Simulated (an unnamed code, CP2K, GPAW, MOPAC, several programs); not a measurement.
What each method gives for Ba2ZnO3 (ordering on rocksalt)

Ba2ZnO3 as one 6-atom ordering (Immm) on the rocksalt lattice, relaxed with r2SCAN in the unnamed code, was computed with several methods. Space group Immm (No. 71), orthorhombic; conventional cell a = 3.458 Å, b = 5.324 Å, c = 11.082 Å, 17.00 Å³ an atom. Around Ba lie 6 O at 2.51–2.89 Å; around O lie 2 Zn at 2.23 Å and 4 Ba at 2.69–2.89 Å; around Zn lie 6 O at 2.23–2.66 Å; around O lie 4 Ba at 2.51 Å and 2 Zn at 2.66 Å. The cell comes from a prototype generator: it can be a known phase or a hypothetical one. Spin polarisation is off.

```yaml
crystal:
  lattice:
    - [-1.72902, 2.66177, 5.54115]
    - [1.72902, -2.66177, 5.54115]
    - [1.72902, 2.66177, -5.54115]
  atoms:
    - { symbol: Ba, position: [0.33617, 0.33617, 0.00000] }
    - { symbol: O, position: [0.87223, 0.37223, 0.50000] }
    - { symbol: Ba, position: [0.66383, 0.66383, 0.00000] }
    - { symbol: O, position: [0.12777, 0.62777, 0.50000] }
    - { symbol: Zn, position: [0.00000, 0.00000, 0.00000] }
    - { symbol: O, position: [0.50000, 0.00000, 0.50000] }
```

Gaps and times are for a single point on this cell; volume and bulk modulus come from each method's own relaxation or energy curve at fixed shape, which is too stiff where a cell has free coordinates or axes. Times are rough, from shared hosts (Arm Neoverse V1), and each method has its own mesh and cell size. A double dagger marks a value from a curve with shape and coordinates held. PM6 (MOPAC): levels, charges or heat of formation failed a check of plausibility, so no values are given. PM6 (MOPAC), PM7 (MOPAC) treat a cluster of cells at its zone centre, which samples few k points: where these miss a band edge, the gap comes out too large for that reason alone. Gaps from k meshes are read at a limited set of points (mesh, symmetry points, PBE's band edges), so each method's own least gap may be somewhat smaller. xTB and the PM methods were fitted mostly to molecules, and can miss a solid's gap by electronvolts. Minimal bases can be far off for gaps. GLLB-SC's gap includes the derivative discontinuity. d marks a direct gap, i an indirect one (no mark: not told apart), a dash a value that wasn't computed or didn't pass its checks.

| method | kind | gap (eV) | own volume (Å³/atom) | bulk modulus (GPa) | atoms computed | processor time |
| --- | --- | --- | --- | --- | --- | --- |
| light PBE (260 eV, its own mesh) | light plane-wave | 2.01 i | – | – | 6 | 3.3 s |
| PM7 (MOPAC) | semi-empirical | 2.61 | – | – | 72 | – |
| PBE | semilocal | 2.01 i | 17.55 | 83‡ | 6 | 24 s |
| PM6 (MOPAC) | semi-empirical | – | – | – | 72 | – |
| PBE/SZV (CP2K) | small basis | 0.38 i | – | – | 6 | – |
| r2SCAN | semilocal | 2.38 i | 17.00 | 95‡ | 6 | 62 s |
| PBE/DZVP (CP2K) | small basis | 1.81 i | 18.06‡ | 82‡ | 6 | – |
| GLLB-SC (GPAW) | model potential | 3.91 | – | – | 6 | – |

Against r2SCAN (2.38 eV) the nearest gap at the points sampled is that of PM7 (MOPAC) (+0.23 eV) and the farthest that of PBE/SZV (CP2K) (-2.00 eV). r2SCAN is only a yardstick of convenience: semilocal gaps usually lie below measured ones, which GLLB-SC and hybrids aim to mend.

Volumes against r2SCAN's: PBE +3.2 %.

Runs without a result: GFN1-xTB (tblite) (single point), GFN2-xTB (tblite) (single point).

The runs are scalar-relativistic, without spin-orbit coupling.
